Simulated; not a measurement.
# LiF: what a guessed cell relaxes into

Aim: relax a trial structure of LiF and see where it ends.

Method: DFT PBE, scalar-relativistic, plane waves, PAW.

## 1. Starting point

The structure is tetragonal, space group P4/mmm (No. 123). The conventional cell has a = 3.153 Å, b = 3.153 Å, c = 14.000 Å, α = 90.00°, β = 90.00°, γ = 90.00°. Li (site symmetry 4/mmm) has 4 F at 2.23 Å as nearest neighbours. F (site symmetry 4/mmm) is surrounded by 4 Li at 2.23 Å.

Coordinates:

```cif
data_structure
_symmetry_space_group_name_H-M 'P 1'
_symmetry_Int_Tables_number 1
_cell_length_a 3.1526
_cell_length_b 3.1526
_cell_length_c 14.0000
_cell_angle_alpha 90.000
_cell_angle_beta 90.000
_cell_angle_gamma 90.000
_cell_volume 139.14
loop_
_atom_site_label
_atom_site_type_symbol
_atom_site_fract_x
_atom_site_fract_y
_atom_site_fract_z
_atom_site_occupancy
Li1 Li 0.50000 0.50000 0.50000 1
F1 F 0.00000 0.00000 0.50000 1
```

Recipe of the guess: random sheet by layer group and Wyckoff sites. Its size is a rough estimate.

Only a and b are periodic; c spans vacuum, so the box's volume, pressure and space group aren't properties of the sheet.

## 2. A first look at the guess

input.yaml

```yaml
crystal:
  lattice:
    - [3.152589, 0.0, 0.0]
    - [0.0, 3.152589, 0.0]
    - [0.0, 0.0, 14.0]
  atoms:
    - { symbol: Li, position: [0.5, 0.5, 0.5] }
    - { symbol: F, position: [0.0, 0.0, 0.5] }
  periodic: [true, true, false]
basis:
  ecutwfc: 420
kpoints:
  mp_grid: { grid: [6, 6, 1] }
hamiltonian:
  xc: pbe
scf:
  occupations: { method: gaussian, width: 0.1 }
  lower_state_search: "off"
output:
  forces: true
  stress: true
  eigenvalues: true
```

On the command line:

```sh
$ dft run input.yaml --threads 1 --pin off --max-ram 2048MiB --backend cpu --events-out ev --progress --plain --runs-dir out
```

Standard output, cut to the lines that bear on the results:

```text
Warning: crystal.periodic: the lattice vector that does not repeat stood 0.000° off the slab's normal, 14.000 Å along it as the deck builds it. The run solves the slab on a vector along the normal, 23.800 Å long, with every atom where it was (on the deck's vector they left 14.00 Å outside [...]
Warning: RAYON_NUM_THREADS=1 ignored (pool sized by the plan → 1); use --threads N
[...]
Pseudopotentials: kind: paw
Pseudopotential: Li, paw, valence charge 3, recommended cutoff 420 eV (normal), Li.paw
Pseudopotential: F, paw, valence charge 7, recommended cutoff 420 eV (normal), F.paw
Functional definition: PBE
[...]
Crystal: 2 atoms, lattice volume = 236.544 Å³
Basis set: ecut = 420 eV, 4647 PW (Γ), exchange–correlation on 48×48×320 points (8 copies of the dense FFT grid, shifted against one another)
Bands: 9, of which v1, the nominal top of the filled ones, is band 5 counted from 1 (4 counted from 0)
Symmetry: 16 space group operations
Space group: P4/mmm (ITA 123), of the structure as read, at distance tolerance 6.2e-5 Å
k-points: 10 of 36
[...]
SCF iter   1: F=—  HF=-1015.412582 eV  |F-HF|=—  |Δ(HF+E_count)|=         —  Δρ=4.91e-4  dr2=3.47e-4  ethr=1.77e-3  ⟨swp⟩=5.1  Hψ=630  notcnv=0
[...]
SCF iter   6: F=-1015.413440 eV  HF=-1015.413440 eV  |F-HF|=3.74e-11  |Δ(HF+E_count)|=   8.74e-8  Δρ=6.08e-7  dr2=8.06e-10  ethr=1.64e-10  ⟨swp⟩=5.8  Hψ=513  notcnv=0
[...]
SCF converged after 6 iterations
Free energy (F): -1015.413440 eV
[...]
E sigma→0 (E₀):  -1015.413440 eV
Fermi energy:    -4.231917 eV
[...]
--- Forces (eV/Å), atoms counted from 1 ---
  atom   1  Li    -0.00000000    -0.00000000     0.00000000
  atom   2  F      0.00000000     0.00000000     0.00000000
[...]
--- 2D stress c σ (N/m, compression-positive) ---
       -4.577045       0.000000       0.000000
        0.000000      -4.577045       0.000000
        0.000000       0.000000       0.000000
  P = ½ c Tr σ = -4.5770 N/m
--- Band table (eV; the first three rows and the last of 10) ---
  k-point 0: bands = ["-49.8469", "-25.9766", "-7.6030", "-7.2882", "-7.2882", "-1.3868 (-1.3869°)", "-0.4949 (-0.4968°)", "0.3061", "0.5205"]
[...]
  ° read free of the cell's end (the report's vacuum.weakly_bound_levels)
```

Run time: 1.6 s. Hardware: 1 thread of Arm Neoverse V2, shared host; peak memory 0.35 GiB.

The probe gives largest force 0.00 eV/Å, gap on this mesh 5.69 eV. A guess like this is first relaxed loosely on the coarse mesh.

## 3. Coarse relaxation

Changes to input.yaml since step 2:

```diff
@@ -22 +22,6 @@
   eigenvalues: true
+relax:
+  adjacent_minimum: "off"
+  f_tol: 0.04
+  max_steps: 70
+  cell: { stress_2d_tol: 0.16 }
```

On the command line:

```sh
$ dft run input.yaml --threads 1 --pin off --max-ram 2048MiB --backend cpu --events-out ev --progress --plain --runs-dir out
```

Standard output:

```text
Warning: crystal.periodic: the lattice vector that does not repeat stood 0.000° off the slab's normal, 14.000 Å along it as the deck builds it. The run solves the slab on a vector along the normal, 23.800 Å long, with every atom where it was (on the deck's vector they left 14.00 Å outside them, and the widest stretch free of ions among them is 0.00 Å). A fractional position that the run reports is one of the run's cell, which starts as this one, and not of the deck's: it goes into a deck with that cell's vectors. The slab on that cell runs as it stands in a deck that lists each atom with its symbol and moment, types crystal.periodic and leaves out crystal.checkpoint, crystal.saddle_side, crystal.structure_sha256, crystal.space_group, crystal.setting, crystal.reduce_to_primitive, crystal.supercell, crystal.defects and each atom's wyckoff. Where those keys changed the vectors of the plane, lay the indices of each lattice_plane and lattice_line anew on these rows. Along the normal they count this vector already. An outside_sphere can name other atoms there (type this run's as sites). In the order of the run's atom list the slab is: crystal.lattice: [[3.152589, 0.0, 0.0], [0.0, 3.152589, 0.0], [0.0, 0.0, 23.8]]; position: [0.5, 0.5, 0.29411764705882354]; position: [0.0, 0.0, 0.29411764705882354];
Warning: RAYON_NUM_THREADS=1 ignored (pool sized by the plan → 1); use --threads N
crystal.periodic: the lattice vector that does not repeat stood 0.000° off the slab's normal, 14.000 Å along it as the deck builds it. The run solves the slab on a vector along the normal, 23.800 Å long, with every atom where it was (on the deck's vector they left 14.00 Å outside them, and the widest stretch free of ions among them is 0.00 Å). A fractional position that the run reports is one of the run's cell, which starts as this one, and not of the deck's: it goes into a deck with that cell's vectors. The slab on that cell runs as it stands in a deck that lists each atom with its symbol and moment, types crystal.periodic and leaves out crystal.checkpoint, crystal.saddle_side, crystal.structure_sha256, crystal.space_group, crystal.setting, crystal.reduce_to_primitive, crystal.supercell, crystal.defects and each atom's wyckoff. Where those keys changed the vectors of the plane, lay the indices of each lattice_plane and lattice_line anew on these rows. Along the normal they count this vector already. An outside_sphere can name other atoms there (type this run's as sites). In the order of the run's atom list the slab is: crystal.lattice: [[3.152589, 0.0, 0.0], [0.0, 3.152589, 0.0], [0.0, 0.0, 23.8]]; position: [0.5, 0.5, 0.29411764705882354]; position: [0.0, 0.0, 0.29411764705882354];
Engine: dft, aarch64-unknown-linux-gnu
[... 4 set-up lines as earlier in the session ...]
  parameter kappa = 0.804
  parameter beta = 0.06672455060314922
  exchange = pbe_x(kappa = kappa, mu = beta*pi^2/3)
  correlation = pbe_c(beta = beta)
Crystal: 2 atoms, lattice volume = 236.544 Å³
Basis set: ecut = 420 eV, 4647 PW (Γ), exchange–correlation on 48×48×320 points (8 copies of the dense FFT grid, shifted against one another)
Bands: 9, of which v1, the nominal top of the filled ones, is band 5 counted from 1 (4 counted from 0)
[... 2 set-up lines as earlier in the session ...]
k-points: 10 of 36
Non-local potential: Li, projectors of the file, l = 0: 3, l = 1: 2, l = 2: 1
Non-local potential: F, projectors of the file, l = 0: 2, l = 1: 2, l = 2: 1
PAW form: soft (Blöchl's): semilocal exchange-correlation on the pseudo side does not see the compensation charge
PAW one-centre angular grid: Li, 110 points (default); XC on 64 Gauss nodes
PAW one-centre angular grid: F, 110 points (default); XC on 64 Gauss nodes
Initial density: superposition of atomic densities (neutral atoms: chi_scale 0, normalization atom), corrected by the library's trained network
Initial wavefunctions: pseudopotential atomic-orbital guess
Functional: x = pbe(κ = 0.804, μ = 0.2195149727645171), c = pbe(β = 0.06672455060314922)
SCF iter   1: F=—  HF=-1015.412582 eV  |F-HF|=—  |Δ(HF+E_count)|=         —  Δρ=4.91e-4  dr2=3.47e-4  ethr=1.77e-3  ⟨swp⟩=5.1  Hψ=630  notcnv=0
preconditioner: auto → none  [insulator: Δε(μ)=5.765 eV  Ē_g=9.630 eV  σ=0.100 eV  W_gap=1.00  n_scr=12 (ndim 8)  ℏωp=5.9 eV  f_vac=0.843  D(μ)=0.00/eV (n_scr^D=0)  ε∞_Penn≈1.4]
SCF iter   2: F=—  HF=-1015.413191 eV  |F-HF|=—  |Δ(HF+E_count)|=   6.09e-4  Δρ=3.64e-4  dr2=1.79e-4  ethr=3.47e-6  ⟨swp⟩=2.5  Hψ=246  notcnv=0
SCF iter   3: F=—  HF=-1015.413270 eV  |F-HF|=—  |Δ(HF+E_count)|=   7.89e-5  Δρ=1.24e-4  dr2=1.74e-5  ethr=1.79e-6  ⟨swp⟩=2.1  Hψ=121  notcnv=0
SCF iter   4: F=—  HF=-1015.413438 eV  |F-HF|=—  |Δ(HF+E_count)|=   1.68e-4  Δρ=2.35e-5  dr2=8.03e-7  ethr=1.74e-7  ⟨swp⟩=2.0  Hψ=142  notcnv=0
iter 5 did not close the SCF: its close was put off for the readings that it lacked (scf_convergence_deferred on its scf_iter line)
SCF iter   5: F=-1015.413440 eV  HF=-1015.413440 eV  |F-HF|=8.04e-8  |Δ(HF+E_count)|=   1.83e-6  Δρ=3.11e-6  dr2=1.64e-8  ethr=8.03e-9  ⟨swp⟩=2.0  Hψ=122  notcnv=0
iter 6 did not close the SCF: its close was put off until two iterations running show no level that it waits for move by more than its bar (scf_convergence_deferred on its scf_iter line)
SCF iter   6: F=-1015.413440 eV  HF=-1015.413440 eV  |F-HF|=3.74e-11  |Δ(HF+E_count)|=   8.74e-8  Δρ=6.08e-7  dr2=8.06e-10  ethr=1.64e-10  ⟨swp⟩=5.8  Hψ=513  notcnv=0
iter 7 did not close the SCF: its close was put off until two iterations running show no level that it waits for move by more than its bar (scf_convergence_deferred on its scf_iter line)
SCF iter   7: F=-1015.413440 eV  HF=-1015.413440 eV  |F-HF|=2.99e-11  |Δ(HF+E_count)|=  3.97e-10  Δρ=1.46e-7  dr2=4.28e-11  ethr=8.06e-12  ⟨swp⟩=1.1  Hψ=251  notcnv=0
SCF iter   8: F=-1015.413440 eV  HF=-1015.413440 eV  |F-HF|=0.00e0  |Δ(HF+E_count)|=  2.50e-12  Δρ=5.21e-9  dr2=7.31e-14  ethr=1.00e-12  ⟨swp⟩=1.0  Hψ=251  notcnv=0
SCF 1 converged in 8 iterations: F = -1015.413440 eV  dr2 = 7.31e-14
relax step   1: F+E_penalty+E_count = -1015.41344012 eV  Δ(F+E_penalty+E_count) = +0.000e0 eV  max|allowed force component| = 1.972e-31 eV/Å  Δτ_max = 0.0000 Å  P = -4.577 N/m  Ω = 236.544 Å³  fix = [c, alpha, beta]  reactions: c +0.000 N/m  (8 SCF iters, dr2 threshold 1.00e-7 eV, accepted)
Crystal: 2 atoms, lattice volume = 217.404 Å³
Basis set: ecut = 420 eV, 4167 PW (Γ), exchange–correlation on 48×48×320 points (8 copies of the dense FFT grid, shifted against one another)
Initial density: handed on by an earlier stage of this run
Initial wavefunctions: those handed on with the density
iter 1 solved again at ethr=1.51e-4 eV; its pass at ethr=3.10e-3 eV (dr2=1.51e-2 eV) is discarded
SCF iter   1: F=—  HF=-1015.642555 eV  |F-HF|=—  |Δ(HF+E_count)|=         —  Δρ=2.18e-3  dr2=1.49e-2  ethr=1.51e-4  ⟨swp⟩=1.5  Hψ=763  notcnv=0
preconditioner: auto → none  [insulator: Δε(μ)=6.124 eV  Ē_g=10.318 eV  σ=0.100 eV  W_gap=1.00  n_scr=12 (ndim 8)  ℏωp=6.2 eV  f_vac=0.833  D(μ)=0.00/eV (n_scr^D=0)  ε∞_Penn≈1.4]
SCF iter   2: F=—  HF=-1015.638312 eV  |F-HF|=—  |Δ(HF+E_count)|=   4.24e-3  Δρ=1.92e-3  dr2=4.73e-3  ethr=1.49e-4  ⟨swp⟩=2.0  Hψ=157  notcnv=0
SCF iter   3: F=—  HF=-1015.637081 eV  |F-HF|=—  |Δ(HF+E_count)|=   1.23e-3  Δρ=3.56e-4  dr2=6.72e-4  ethr=4.73e-5  ⟨swp⟩=2.0  Hψ=120  notcnv=0
SCF iter   4: F=—  HF=-1015.636833 eV  |F-HF|=—  |Δ(HF+E_count)|=   2.48e-4  Δρ=7.93e-5  dr2=3.23e-5  ethr=6.72e-6  ⟨swp⟩=1.9  Hψ=112  notcnv=0
SCF iter   5: F=—  HF=-1015.636884 eV  |F-HF|=—  |Δ(HF+E_count)|=   5.12e-5  Δρ=1.77e-5  dr2=1.01e-6  ethr=3.23e-7  ⟨swp⟩=2.1  Hψ=121  notcnv=0
iter 6 did not close the SCF: its close was put off until two iterations running show no level that it waits for move by more than its bar (scf_convergence_deferred on its scf_iter line)
SCF iter   6: F=-1015.636884 eV  HF=-1015.636884 eV  |F-HF|=1.64e-9  |Δ(HF+E_count)|=   1.62e-7  Δρ=1.14e-6  dr2=4.22e-9  ethr=2.00e-9  ⟨swp⟩=8.8  Hψ=553  notcnv=0
SCF iter   7: F=-1015.636884 eV  HF=-1015.636884 eV  |F-HF|=9.32e-12  |Δ(HF+E_count)|=  3.22e-10  Δρ=1.05e-7  dr2=1.08e-11  ethr=4.22e-11  ⟨swp⟩=1.9  Hψ=277  notcnv=0
SCF 2 converged in 7 iterations: F = -1015.636884 eV  dr2 = 1.08e-11
relax step   2: F+E_penalty+E_count = -1015.63688357 eV  Δ(F+E_penalty+E_count) = -2.234e-1 eV  max|allowed force component| = 4.930e-31 eV/Å  Δτ_max = 0.0000 Å  P = -4.027 N/m  Ω = 217.404 Å³  energy of the carried Pulay correction = +6.200e-3 eV  fix = [c, alpha, beta]  reactions: c +0.000 N/m  (7 SCF iters, dr2 threshold 2.00e-7 eV, accepted)
Crystal: 2 atoms, lattice volume = 195.856 Å³
Basis set: ecut = 420 eV, 3843 PW (Γ), exchange–correlation on 48×48×320 points (8 copies of the dense FFT grid, shifted against one another)
iter 1 solved again at ethr=2.91e-4 eV; its pass at ethr=3.10e-3 eV (dr2=2.91e-2 eV) is discarded
SCF iter   1: F=—  HF=-1015.853277 eV  |F-HF|=—  |Δ(HF+E_count)|=         —  Δρ=3.27e-3  dr2=2.88e-2  ethr=2.91e-4  ⟨swp⟩=1.0  Hψ=796  notcnv=0
preconditioner: auto → none  [insulator: Δε(μ)=6.472 eV  Ē_g=11.044 eV  σ=0.100 eV  W_gap=1.00  n_scr=12 (ndim 8)  ℏωp=6.5 eV  f_vac=0.832  D(μ)=0.00/eV (n_scr^D=0)  ε∞_Penn≈1.3]
SCF iter   2: F=—  HF=-1015.844141 eV  |F-HF|=—  |Δ(HF+E_count)|=   9.14e-3  Δρ=2.65e-3  dr2=7.65e-3  ethr=2.88e-4  ⟨swp⟩=2.0  Hψ=168  notcnv=0
SCF iter   3: F=—  HF=-1015.841902 eV  |F-HF|=—  |Δ(HF+E_count)|=   2.24e-3  Δρ=4.66e-4  dr2=1.05e-3  ethr=7.65e-5  ⟨swp⟩=2.0  Hψ=124  notcnv=0
SCF iter   4: F=—  HF=-1015.841423 eV  |F-HF|=—  |Δ(HF+E_count)|=   4.79e-4  Δρ=9.86e-5  dr2=4.16e-5  ethr=1.05e-5  ⟨swp⟩=2.1  Hψ=115  notcnv=0
SCF iter   5: F=—  HF=-1015.841466 eV  |F-HF|=—  |Δ(HF+E_count)|=   4.27e-5  Δρ=2.02e-5  dr2=1.29e-6  ethr=4.16e-7  ⟨swp⟩=2.2  Hψ=127  notcnv=0
iter 6 did not close the SCF: its close was put off until two iterations running show no level that it waits for move by more than its bar (scf_convergence_deferred on its scf_iter line)
SCF iter   6: F=-1015.841465 eV  HF=-1015.841465 eV  |F-HF|=1.99e-9  |Δ(HF+E_count)|=   2.92e-7  Δρ=1.50e-6  dr2=6.22e-9  ethr=2.00e-9  ⟨swp⟩=9.2  Hψ=576  notcnv=0
SCF iter   7: F=-1015.841465 eV  HF=-1015.841465 eV  |F-HF|=2.82e-11  |Δ(HF+E_count)|=  8.75e-11  Δρ=2.21e-7  dr2=4.46e-11  ethr=6.22e-11  ⟨swp⟩=2.0  Hψ=270  notcnv=0
SCF 3 converged in 7 iterations: F = -1015.841465 eV  dr2 = 4.46e-11
relax step   3: F+E_penalty+E_count = -1015.84146539 eV  Δ(F+E_penalty+E_count) = -2.046e-1 eV  max|allowed force component| = 1.578e-30 eV/Å  Δτ_max = 0.0000 Å  P = -2.785 N/m  Ω = 195.856 Å³  energy of the carried Pulay correction = +1.384e-2 eV  fix = [c, alpha, beta]  reactions: c +0.000 N/m  (7 SCF iters, dr2 threshold 2.00e-7 eV, accepted)
[... 13 lines left out ...]
relax step   4: F+E_penalty+E_count = -1015.93985042 eV  Δ(F+E_penalty+E_count) = -9.839e-2 eV  max|allowed force component| = 5.423e-31 eV/Å  Δτ_max = 0.0000 Å  P = -0.290 N/m  Ω = 175.432 Å³  energy of the carried Pulay correction = +2.182e-2 eV  fix = [c, alpha, beta]  reactions: c +0.000 N/m  (7 SCF iters, dr2 threshold 2.00e-7 eV, accepted)
[... 13 lines left out ...]
relax step   5: F+E_penalty+E_count = -1015.94107590 eV  Δ(F+E_penalty+E_count) = -1.225e-3 eV  max|allowed force component| = 1.479e-31 eV/Å  Δτ_max = 0.0000 Å  P = -0.030 N/m  Ω = 173.964 Å³  energy of the carried Pulay correction = +2.243e-2 eV  fix = [c, alpha, beta]  reactions: c +0.000 N/m  (6 SCF iters, dr2 threshold 2.00e-7 eV, accepted)
[... 11 lines left out ...]
relax step   6: F+E_penalty+E_count = -1015.93647393 eV  Δ(F+E_penalty+E_count) = +4.602e-3 eV  max|allowed force component| = 2.958e-31 eV/Å  Δτ_max = 0.0000 Å  P = -0.178 N/m  Ω = 173.964 Å³  fix = [c, alpha, beta]  reactions: c +0.000 N/m  stress off target by 1.78e-1 N/m on what of the cell is left free  SCF on the basis re-selected at this cell (its energy is not comparable with the rows above)  (6 SCF iters)
[... 14 lines left out ...]
relax step   7: F+E_penalty+E_count = -1015.93707478 eV  Δ(F+E_penalty+E_count) = -6.009e-4 eV  max|allowed force component| = 5.916e-31 eV/Å  Δτ_max = 0.0000 Å  P = -0.001 N/m  Ω = 173.057 Å³  energy of the carried Pulay correction = +3.872e-4 eV  fix = [c, alpha, beta]  reactions: c +0.000 N/m  (6 SCF iters, dr2 threshold 7.94e-8 eV, accepted)
iter 1 solved again at ethr=7.93e-8 eV; its pass at ethr=3.10e-3 eV (dr2=7.93e-6 eV) is discarded
SCF iter   1: F=—  HF=-1015.936718 eV  |F-HF|=—  |Δ(HF+E_count)|=         —  Δρ=2.06e-5  dr2=1.03e-7  ethr=7.93e-8  ⟨swp⟩=4.6  Hψ=960  notcnv=0
preconditioner: auto → none  [insulator: Δε(μ)=6.226 eV  Ē_g=15.953 eV  σ=0.100 eV  W_gap=1.00  n_scr=12 (ndim 8)  ℏωp=8.0 eV  f_vac=0.846  D(μ)=0.00/eV (n_scr^D=0)  ε∞_Penn≈1.3]
SCF iter   2: F=—  HF=-1015.936701 eV  |F-HF|=—  |Δ(HF+E_count)|=   1.69e-5  Δρ=8.61e-6  dr2=3.14e-8  ethr=1.03e-9  ⟨swp⟩=2.3  Hψ=145  notcnv=0
SCF iter   3: F=—  HF=-1015.936701 eV  |F-HF|=—  |Δ(HF+E_count)|=   2.16e-8  Δρ=4.41e-6  dr2=5.63e-9  ethr=3.14e-10  ⟨swp⟩=2.1  Hψ=124  notcnv=0
SCF iter   4: F=-1015.936701 eV  HF=-1015.936701 eV  |F-HF|=9.39e-11  |Δ(HF+E_count)|=   5.59e-9  Δρ=3.91e-7  dr2=6.31e-11  ethr=2.05e-12  ⟨swp⟩=5.7  Hψ=494  notcnv=0
SCF 8 converged in 4 iterations: F = -1015.936701 eV  dr2 = 6.31e-11
relax step   8: F+E_penalty+E_count = -1015.93670135 eV  Δ(F+E_penalty+E_count) = +3.734e-4 eV  max|allowed force component| = 5.916e-31 eV/Å  Δτ_max = 0.0000 Å  P = -0.012 N/m  Ω = 173.057 Å³  fix = [c, alpha, beta]  reactions: c +0.000 N/m  stress off target by 1.15e-2 N/m on what of the cell is left free  SCF on the basis re-selected at this cell (its energy is not comparable with the rows above)  (4 SCF iters)
basis re-selected at this cell: Δ(F+E_penalty+E_count) = +3.734e-4 eV, ΔP = -0.011 N/m vs the last step (what re-selecting the basis moved, of the pressure what is left beyond the Pulay correction that the steps carried, after the strain that the cell walked since its last selection, with what the two solves' SCF thresholds leave and, on support functions, any second-order correction that the steps lacked; it is no measure of the basis error at this ecutwfc). This SCF's stress stands 1.15e-2 N/m from its target on what of the cell is left free (relax.cell.stress_2d_tol is 1.60e-1 N/m) and its largest allowed force component is 5.92e-31 eV/Å (relax.f_tol is 4.00e-2 eV/Å): within both
SCF converged after 4 iterations
Free energy (F): -1015.936701 eV
Harris-Foulkes:  -1015.936701 eV  (|F-HF|=9.39e-11)
Internal energy: -1015.936701 eV  (E = F + TS)
E sigma→0 (E₀):  -1015.936701 eV
Fermi energy:    -4.127053 eV
--- Per-component energies (eV) ---
  E_band       = -199.984015
  E_kinetic    = 229.935286
  E_local      = -7505.165708  (includes V_loc(G=0)·N_el)
  E_nonlocal   = 40.363729
  E_hartree    = 3615.586035
  E_xc         = -91.498531
  E_vxc        = -117.314673  (∫ρ·V_xc dr)
  E_paw        = -221.739997  (= ΣΔE_a)
  E_vpaw       = -78.976625  (= ΣTr[D̂ρ^β])
  E_aug_tail   = 0.002026  (compensation charges beyond the density's cutoff)
  E_ewald      = 2916.580457
  E_smearing   = -0.000000  (= −TS)
  E_closure    = -0.000000  (closes the sum)
  Σ components = -1015.936701   (vs F -1015.936701, Δ=0.00e0)
--- Forces (eV/Å), atoms counted from 1 ---
  atom   1  Li     0.00000000     0.00000000     0.00000000
  atom   2  F      0.00000000     0.00000000     0.00000000
  max |Σ_I F_I| component: 1.18e-30 eV/Å
--- 2D stress c σ (N/m, compression-positive) ---
       -0.011505       0.000000       0.000000
        0.000000      -0.011505       0.000000
        0.000000       0.000000       0.000000
  P = ½ c Tr σ = -0.0115 N/m
--- Band table (eV; the first three rows and the last of 10) ---
  k-point 0: bands = ["-48.4547", "-26.8459", "-8.6379", "-7.6046", "-7.6046", "-1.0149 (-1.0150°)", "-0.3867 (-0.3904°)", "0.3906", "0.5663"]
  k-point 1: bands = ["-48.4453", "-26.8091", "-8.4670", "-8.0719", "-7.5166", "-0.4185 (-0.4186°)", "0.1061 (0.1038°)", "0.9670", "1.1095"]
  k-point 2: bands = ["-48.4263", "-26.7341", "-8.9016", "-8.1026", "-7.3346", "1.2781 (1.2780°)", "1.4948 (1.4945°)", "2.6810", "2.7365"]
  k-point 9: bands = ["-48.3879", "-26.3308", "-9.5815", "-9.5815", "-7.4893", "7.4650", "8.2056", "8.5301", "8.5301"]
  ° read free of the cell's end (the report's vacuum.weakly_bound_levels)
--- Relaxed structure (6 steps of the walk, 6 accepted, 2 SCFs on fresh bases) ---
  F+E_penalty+E_count = -1015.93670135 eV   max|allowed force component| = 5.916e-31 eV/Å   (the final SCF, on the basis selected at the relaxed cell)
  cell:  # Å, volume = 173.0567 Å³
    - [2.6965328024819986, -6.381419697788008e-34, 0.0]
    - [-6.381419697788008e-34, 2.6965328024819986, 0.0]
    - [0.0, 0.0, 23.8]
  atoms:
    - { symbol: Li, position: [0.5, 0.5, 0.2941176470588235] }
    - { symbol: F, position: [3.4725884828430327e-48, -8.681471207107582e-49, 0.2941176470588235] }
```

Wall time 13 s (1 thread of Arm Neoverse V2, shared host); peak memory 0.37 GiB.

Step by step:

```csv
step,energy from step 1 (eV/cell),largest force component (eV/Å),area (Å²)
1,0.0000,0.0000,9.939
2,-0.2234,0.0000,9.135
3,-0.4280,0.0000,8.229
4,-0.5264,0.0000,7.371
5,-0.5276,0.0000,7.309
6,-0.5230,0.0000,7.309
7,-0.5236,0.0000,7.271
8,-0.5233,0.0000,7.271
```

Step 1 is the start. The plane-wave basis is chosen anew at steps 6, 8, where the geometry repeats and the energy can jump. The program itself set the box along c to 23.8 Å, to cut off the images.

```csv
,before,after
a (Å),3.153,2.697
b (Å),3.153,2.697
γ (°),90.0,90.0
area (Å²/atom),4.97,3.64
thickness between outermost nuclei (Å),0.00,0.00
shortest distance (Å),2.229,1.907
layer group,p4/mmm (No. 61),p4/mmm (No. 61)
```

[end of part 1 of 2]
